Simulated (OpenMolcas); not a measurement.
# CH5FGeO (SMILES [CH3][GeH]([OH])[F]), step by step, part 2 of 3

OpenMolcas 26.06.

## (5) The energy along one coordinate at SC-NEVPT2(2,2)/ANO-R1 (sfX2C, RICD fitting, pt2 variant SC-NEVPT2) (run 4)

step4.inp reads:

```
* CH5FGeO NEVPT2
>>> COPY $CurrDir/step2.RasOrb $Project.RasOrb
>>> ForEach K in (1, 2, 3, 4, 5, 6, 7, 8, 9)

&gateway
 coord=$CurrDir/point$K.xyz
 basis=ANO-R1
 group=NoSym
 ricd

&seward

&rasscf
 fileorb=$Project.RasOrb
 spin=1
 nactel=2 0 0
 inactive=29
 ras2=2
 orblisting=Nothing
 orbappear=Compact

&caspt2
 sc-nevpt2
 frozen=12
>>> EndDo
```

Launch:

```
$ export MOLCAS_MEM=1860
$ pymolcas step4.inp > step4.log
```

The log of the run:

```text
--- Start Module: gateway ---

                                              &GATEWAY

                       available to each process: 1.9 GB of memory, 1 thread

++    Symmetry information:
      ---------------------

                    Character Table for C1

                             E
                    a        1  x, y, xy, Rz, z, xz, Ry, yz, Rx, I
--

++    Basis set information:
      ----------------------

      Basis set label: C.ANO-R...3S2P1D.

      Electronic valence basis set:
      ------------------
      Associated Effective Charge   6.000000 au
      Associated Actual Charge      6.000000 au
      Nuclear Model: Finite nucleus - Gaussian distribution
        Gaussian exponent, Xi/bohr**(-2):  6.80775E+08

      Shell  nPrim  nBasis  Cartesian Spherical Contaminant
         s      12       3        X
         p       7       2        X
         d       3       1                 X

      Basis set label: GE.ANO-R...5S4P3D1F.

      Electronic valence basis set:
      ------------------
      Associated Effective Charge  32.000000 au
      Associated Actual Charge     32.000000 au
      Nuclear Model: Finite nucleus - Gaussian distribution
        Gaussian exponent, Xi/bohr**(-2):  2.52356E+08

      Shell  nPrim  nBasis  Cartesian Spherical Contaminant
         s      20       5        X
         p      15       4        X
         d       9       3                 X
         f       6       1                 X

      Basis set label: O.ANO-R...3S2P1D.

      Electronic valence basis set:
      ------------------
      Associated Effective Charge   8.000000 au
      Associated Actual Charge      8.000000 au
      Nuclear Model: Finite nucleus - Gaussian distribution
        Gaussian exponent, Xi/bohr**(-2):  5.86314E+08

      Shell  nPrim  nBasis  Cartesian Spherical Contaminant
         s      13       3        X
         p       8       2        X
         d       4       1                 X

      Basis set label: F.ANO-R...3S2P1D.

      Electronic valence basis set:
      ------------------
      Associated Effective Charge   9.000000 au
      Associated Actual Charge      9.000000 au
      Nuclear Model: Finite nucleus - Gaussian distribution
        Gaussian exponent, Xi/bohr**(-2):  5.35469E+08

      Shell  nPrim  nBasis  Cartesian Spherical Contaminant
         s      13       3        X
         p       8       2        X
         d       4       1                 X

      Basis set label: H.ANO-R...2S1P.

      Electronic valence basis set:
      ------------------
      Associated Effective Charge   1.000000 au
      Associated Actual Charge      1.000000 au
      Nuclear Model: Finite nucleus - Gaussian distribution
        Gaussian exponent, Xi/bohr**(-2):  2.12482E+09

      Shell  nPrim  nBasis  Cartesian Spherical Contaminant
         s       7       2        X
         p       4       1        X
--

++    Molecular structure info:
      -------------------------

                    ************************************************
                    **** Cartesian Coordinates / bohr, angstrom ****
                    ************************************************

     Center  Label                x              y              z                     x              y              z
        1      C1              -1.111337       1.968703      -1.168397             -0.588094       1.041793      -0.618289
        2      GE2              0.319753      -1.093787       0.165183              0.169206      -0.578807       0.087411
        3      O3               2.552842      -0.199946       2.478208              1.350906      -0.105807       1.311411
[... 5 lines of this table left out ...]
        9      H9               3.396605      -1.605902       3.252995              1.797406      -0.849807       1.721411

                    ***************************************
                    *    InterNuclear Distances / bohr    *
                    ***************************************

               1 C1            2 GE2           3 O3            4 F4            5 H5            6 H6
    1 C1       0.000000
    2 GE2      3.633910        0.000000
    3 O3       5.605977        3.337023        0.000000
    4 F4       5.624864        3.296708        5.325358        0.000000
[... 4 lines of this table left out ...]
    9 H9       7.255898        4.389062        1.813545        5.759546        7.529602        7.786872

               7 H7            8 H8            9 H9
    7 H7       0.000000
    8 H8       6.173733        0.000000
    9 H9       8.892782        5.519364        0.000000

                    *******************************************
                    *    InterNuclear Distances / angstrom    *
                    *******************************************

               1 C1            2 GE2           3 O3            4 F4            5 H5            6 H6
    1 C1       0.000000
    2 GE2      1.922982        0.000000
    3 O3       2.966555        1.765877        0.000000
    4 F4       2.976550        1.744543        2.818058        0.000000
[... 4 lines of this table left out ...]
    9 H9       3.839656        2.322592        0.959687        3.047821        3.984494        4.120635

               7 H7            8 H8            9 H9
    7 H7       0.000000
    8 H8       3.266999        0.000000
    9 H9       4.705858        2.920721        0.000000

[... 136 lines left out ...]
                                         RASSCF iterations: Energy and convergence statistics
[... 23 lines left out ...]
      conf/sym  11     Coeff  Weight
[... 24 lines left out ...]
      Final state energy(ies):
[... 94 lines left out ...]
      Spin density orbitals for root   1 are written to the SPDORB.1 file
[... 93 lines left out ...]
      Reference energy:       -2312.5309887426
[... 16 lines left out ...]
      Total energy:           -2313.5265408915
[... 310 lines left out ...]
      Convergence after 10 iterations
[... 16 lines left out ...]
      Natural orbitals and occupation numbers for root  1
[... 23 lines left out ...]
::    RASSCF root number  1 Total energy:  -2312.54248944
[... 103 lines left out ...]
 ###    WARNING: User changed nr of frozen orbitals.                         ###
[... 84 lines left out ...]
      Total energy:           -2313.5377963410
[... 15 lines left out ...]
      Reference weight:           0.82544
[... 316 lines left out ...]
      Note: transformation to natural orbitals
[... 12 lines left out ...]
      *                                                    Final results                                                     *
[... 20 lines left out ...]
      Von Neumann Entropy (Root   1) =  0.09202
[... 148 lines left out ...]
      Imaginary shift                            0.00
[... 40 lines left out ...]
      Reference weight:           0.82486
[... 27 lines left out ...]
::    SC-NEVPT2 Root  1     Total energy:  -2313.53307867
[... 305 lines left out ...]
      printout of CI-coefficients larger than  0.05 for root  1
[... 12 lines left out ...]
++    Final optimization conditions:
[... 46 lines left out ...]
      Dipole Moment (debye):
[... 137 lines left out ...]
 Compute H0 matrices for state    1
[... 29 lines left out ...]
  FINAL SC-NEVPT2 RESULT:
[... 235 lines left out ...]
      Nuclear repulsion energy =  314.93635088
[... 91 lines left out ...]
      energy=   -2312.482979
[... 15 lines left out ...]
      RASSCF energy for state  1                  -2312.48297875
[... 103 lines left out ...]
      Natural orbitals for root   1 are written to the RASORB.1 file
[... 92 lines left out ...]
  FINAL PC-NEVPT2 RESULT:
[... 15 lines left out ...]
      Reference energy:       -2312.4829787466
[... 300 lines left out ...]
                                         RASSCF iterations: Energy and convergence statistics
[... 23 lines left out ...]
      conf/sym  11     Coeff  Weight
[... 24 lines left out ...]
      Final state energy(ies):
[... 94 lines left out ...]
      Spin density orbitals for root   1 are written to the SPDORB.1 file
[... 93 lines left out ...]
      Reference energy:       -2312.4432725964
[... 16 lines left out ...]
      Total energy:           -2313.4323889654
[... 308 lines left out ...]
      Convergence after 11 iterations
[... 16 lines left out ...]
      Natural orbitals and occupation numbers for root  1
[... 23 lines left out ...]
::    RASSCF root number  1 Total energy:  -2312.40947710
[... 103 lines left out ...]
 ###    WARNING: User changed nr of frozen orbitals.                         ###
[... 84 lines left out ...]
      Total energy:           -2313.3950799454
[... 15 lines left out ...]
      Reference weight:           0.82492
[... 314 lines left out ...]
      Note: transformation to natural orbitals
[... 12 lines left out ...]
      *                                                    Final results                                                     *
[... 20 lines left out ...]
      Von Neumann Entropy (Root   1) =  0.83143
[... 148 lines left out ...]
      Imaginary shift                            0.00
[... 40 lines left out ...]
      Reference weight:           0.82596
[... 27 lines left out ...]
::    SC-NEVPT2 Root  1     Total energy:  -2313.36856893
[... 303 lines left out ...]
      printout of CI-coefficients larger than  0.05 for root  1
[... 12 lines left out ...]
++    Final optimization conditions:
[... 46 lines left out ...]
      Dipole Moment (debye):
[... 14 lines left out ...]
++    LoProp analysis:
      ----------------

++    Static properties:
      ------------------

      LoProp Charges per center

                   C1       GE2      O3       F4       H5       H6       H7       H8       H9
      Nuclear      6.0000  32.0000   8.0000   9.0000   1.0000   1.0000   1.0000   1.0000   1.0000
      Electronic  -6.6851 -30.8765  -8.7818  -9.5101  -1.0125  -0.7382  -0.7392  -1.0842  -0.5725

      Total       -0.6851   1.1235  -0.7818  -0.5101  -0.0125   0.2618   0.2608  -0.0842   0.4275
--

      Natural Bond Order analysis for root number:  1

++    Natural Bond Order analysis
      ---------------------------
      Based on LoProp computed density
      -------------------------------------------------------------------------------------
      Atom A       Atom B       Bond Order
      -------------------------------------------------------------------------------------
      NBO located      0.998 non-bonded electrons on atom C1
      NBO located      1.003 non-bonded electrons on atom GE2
      NBO located      0.997 non-bonded electrons on atom GE2
      NBO located      1.001 non-bonded electrons on atom GE2
      NBO located      0.998 non-bonded electrons on atom GE2
      NBO located      0.998 non-bonded electrons on atom GE2
      NBO located      0.998 non-bonded electrons on atom GE2
      NBO located      0.998 non-bonded electrons on atom GE2
      NBO located      0.999 non-bonded electrons on atom GE2
      NBO located      1.000 non-bonded electrons on atom GE2
      NBO located      1.000 non-bonded electrons on atom GE2
      NBO located      1.000 non-bonded electrons on atom GE2
      NBO located      1.000 non-bonded electrons on atom GE2
      NBO located      1.000 non-bonded electrons on atom GE2
      NBO located      1.000 non-bonded electrons on atom GE2
      NBO located      0.999 non-bonded electrons on atom O3
      NBO located      1.000 non-bonded electrons on atom F4
      The remaining   15.292 electrons are to be considered as diffuse
--

--

      Average orbitals are written to the RASORB file
      Natural orbitals for root   1 are written to the RASORB.1 file
      Spin density orbitals for root   1 are written to the SPDORB.1 file

--- Stop Module: rasscf /rc=_RC_ALL_IS_WELL_ ---
--- Module rasscf spent 7 seconds ---

--- Start Module: caspt2 ---

                                              &CASPT2

                       available to each process: 1.9 GB of memory, 1 thread

 ###############################################################################
 ###    WARNING: User changed nr of frozen orbitals.                         ###
 ###############################################################################

++    Wave function specifications:
      -----------------------------

      Number of closed shell electrons          34
      Number of electrons in active shells       2
      Max number of holes in RAS1 space          0
      Max number of electrons in RAS3 space      0
      Number of inactive orbitals               17
      Number of active orbitals                  2
      Number of secondary orbitals              75
      Spin quantum number                      0.0
      State symmetry                             1
      Number of CSFs                             3
      Number of CASSCF root(s) available         1
      NEVPT2 state passed to geometry opt.       1
      A file JOBMIX will be created
      This is a CASSCF or RASSCF reference function
--

++    Orbital specifications:
      -----------------------

      Symmetry species                           1
                                                 a
      Frozen orbitals                           12
      Inactive orbitals                         17
      Active orbitals                            2
      Secondary orbitals                        75
      Deleted orbitals                           0
      Number of basis functions                106
--

++    NEVPT2 specifications:
      ----------------------

      Type of calculation                        SS-NEVPT2
      Internal contraction for energies          partially and strongly contracted
                                                 (PC-NEVPT2 and SC-NEVPT2)
      Denominator threshold for SC-NEVPT2        1.00E-09
      Fock operator                              state-specific
      0th-order Hamiltonian                      DYALL
      IPEA shift                                 0.00
      Real shift                                 0.00
      Imaginary shift                            0.00
      The input orbitals will be transformed to quasi-canonical
--

--------------------------------------------------------------------------------
 Estimated memory requirements:
  POLY3 :                   250070
  RHS:                     1157444
  SIGMA :                  1122100
  PRPCTL:                        0
 Available workspace:    232482688

++ NEVPT2 computation for group   1

********************************************************************************
 Multi-State initialization phase begins for group   1
--------------------------------------------------------------------------------
********************************************************************************
 Compute H0 matrices for state    1
--------------------------------------------------------------------------------
--------------------------------------------------------------------------------
 H0 matrices have been computed.

********************************************************************************
  NEVPT2 EQUATION SOLUTION
--------------------------------------------------------------------------------

  Total nr of NEVPT2 parameters:
   Before reduction:     1070906
   After  reduction:     1056337

 Variance of |WF0>:       7.4623054676
-----------------------------------------------------------------------------------------------------------------------------

  FINAL PC-NEVPT2 RESULT:

      Reference energy:       -2312.3765365447
      E2 (Non-variational):      -0.9800724159
      E2 (Variational):          -0.9800724159
      Total energy:           -2313.3566089606
      Residual norm:              0.0000000000
      Reference weight:           0.82673

      Contributions to the PC-NEVPT2 correlation energy
      Active & Virtual Only:         -0.0001553869
      One Inactive Excited:          -0.0378897078
      Two Inactive Excited:          -0.9420273212

  FINAL SC-NEVPT2 RESULT:

      Reference energy:       -2312.3765365447
      E2 (Non-variational):      -0.9800344869
      E2 (Variational):          -0.9800344869
      Total energy:           -2313.3565710316
      Residual norm:              0.0000000000
      Reference weight:           0.82680

      Contributions to the SC-NEVPT2 correlation energy
      Active & Virtual only:         -0.0001554079
      One Inactive Excited:          -0.0378524597
      Two Inactive Excited:          -0.9420266194

   (Skip denominator check etc. with SC-NEVPT2 wavefunction)

   (Skipping property calculation,
    use PROP keyword to activate)
--

  Total SC-NEVPT2 energies:
::    SC-NEVPT2 Root  1     Total energy:  -2313.35657103

  A NEW JOBIPH FILE NAMED 'JOBMIX' IS PREPARED.
********************************************************************************
--- Stop Module: caspt2 /rc=_RC_ALL_IS_WELL_ ---
--- Module caspt2 spent 2 seconds ---

>>> END FOREACH

.##################.
.# Happy landing! #.
.##################.

    Timing: Wall=146.24 User=131.69 System=12.49
```

It took 2.5 min on 1 thread of AMD EPYC 7R43 (Zen 3), shared host; peak memory 0.16 GiB.

The scan, from its lowest point:

```
H5–C1 (Å)  energy (kJ/mol)
    0.981             29.4
    1.090              0.0
    1.199             12.3
    1.363             68.3
    1.581            164.6
    1.853            276.6
    2.180            374.8
    2.616            444.2
    3.271            475.7
```

[end of part 2 of 3]
